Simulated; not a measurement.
# Ag+ with CS₂: structure and interaction energy

One table from this session's results is given with a row withheld; the runs are named, their logs left out.

Computed with an electronic-structure code, Gaussian basis. Level: PBE0-D4 structure, single points in def2-TZVPPD.

Levels: PBE-D4, revPBE-D4, BLYP-D4, r2SCAN-D4, B97M-V, PBE0-D4, B3LYP-D4, HSE06-D4, wB97X-V, wB97M-V, B2PLYP, Hartree-Fock, MP2, CCSD, CCSD(T). The reference is CCSD(T) extrapolated to the basis limit. For elements past Ar these valence bases correlate outer-core shells poorly, so that limit is rough.

Cores are frozen in the correlated methods. Filled d shells of the heavier atoms are correlated. Core potentials replace the inner electrons past krypton, and spin-orbit coupling is left out. B3LYP uses VWN-RPA correlation. B2PLYP carries no dispersion term here.

163 further runs of the same task are left out: 163 set aside as unsound or not needed.

### The system as given

The pair, from a GFN2-xTB docking trial: 4 atoms, charge 1, spin multiplicity 1.

Atoms are counted from 1 here; the program's logs count them from 0.

Bond lengths: Ag1–S4 2.450 Å, S2–C3 1.535 Å, C3–S4 1.601 Å. Angles: S2–C3–S4 171.7°, Ag1–S4–C3 99.4°.

Geometry (Å):

```
Ag   -0.05430   -0.17300   -2.37710
S     0.37570    1.20170    1.77970
C     0.02820    0.12120    0.74700
S    -0.34960   -1.14990   -0.14960
```

Atoms 1 to 1 are fragment A (Ag+), the rest fragment B (CS₂).

The first run:

pre/in.yaml reads:

```yaml
crystal:
  periodic: [false, false, false]
  atoms:
    - {symbol: Ag, position_ang: [-0.054300, -0.173000, -2.377100]}
    - {symbol: S, position_ang: [0.375700, 1.201700, 1.779700]}
    - {symbol: C, position_ang: [0.028200, 0.121200, 0.747000]}
    - {symbol: S, position_ang: [-0.349600, -1.149900, -0.149600]}
basis:
  gaussian: {orbitals: def2-SVP}
total_charge: 1
hamiltonian: {xc: pbe, dispersion: d4}
relax: {f_tol: 0.03, max_steps: 250}
```

Launch:

```sh
$ dft run in.yaml --threads 4 --pin off --events-out ev --progress --plain --max-ram 9574MiB
```

Among the steps run: A first relaxation in a small basis; Relaxation at PBE0-D4; wB97X-V/def2-TZVPPD; wB97M-V/def2-TZVPPD; B2PLYP/def2-TZVPPD; B97M-V/def2-TZVPPD; CCSD(T)/def2-TZVPPD; MP2/def2-QZVPPD; SPW92/def2-SVP; wB97M-V/def2-SVP; CCSD(T)/def2-SVP; Vibrations of the pair.

One of the session's tables, all rows but one given; the rest of the session is left out.

```
      method  interaction (kJ/mol)
      PBE-D4               -161.19
   revPBE-D4                     ?
     BLYP-D4               -158.91
   r2SCAN-D4               -153.39
      B97M-V               -141.16
     PBE0-D4               -139.27
    B3LYP-D4               -142.75
    HSE06-D4               -139.25
     wB97X-V               -125.83
     wB97M-V               -126.64
      B2PLYP               -126.16
Hartree-Fock                -61.49
         MP2               -124.26
        CCSD               -106.35
     CCSD(T)               -112.51
 CCSD(T)/CBS               -132.07
```

**Question.** Estimate the row for revPBE-D4.

The run gave: interaction (kJ/mol): -148.05. In the column «interaction (kJ/mol)» it lies between r2SCAN-D4 (-153.39) and B3LYP-D4 (-142.75).

Timing: 220 of the runs behind this took 0.35 to 43 s of wall time each (median 3.2 s), on 4 threads of Arm Neoverse N1. For example: PBE0/def2-SVP, 0.7 s; BLYP/def2-TZVPPD (2 runs), 0.4 to 1.9 s each; PBE0/def2-TZVPPD (9 runs), 0.35 to 2 s each; PBE0-D4/def2-TZVPPD (18 runs, 3 to 4 atoms), 1.4 to 4.3 s each; wB97X-V/def2-TZVPPD (6 runs), 0.9 to 11 s each; PBE0-D4/def2-TZVP vibrational analysis (4 atoms), 38 s. Each time covers all that its run computed. The hosts were shared with other jobs. The program was a development build.
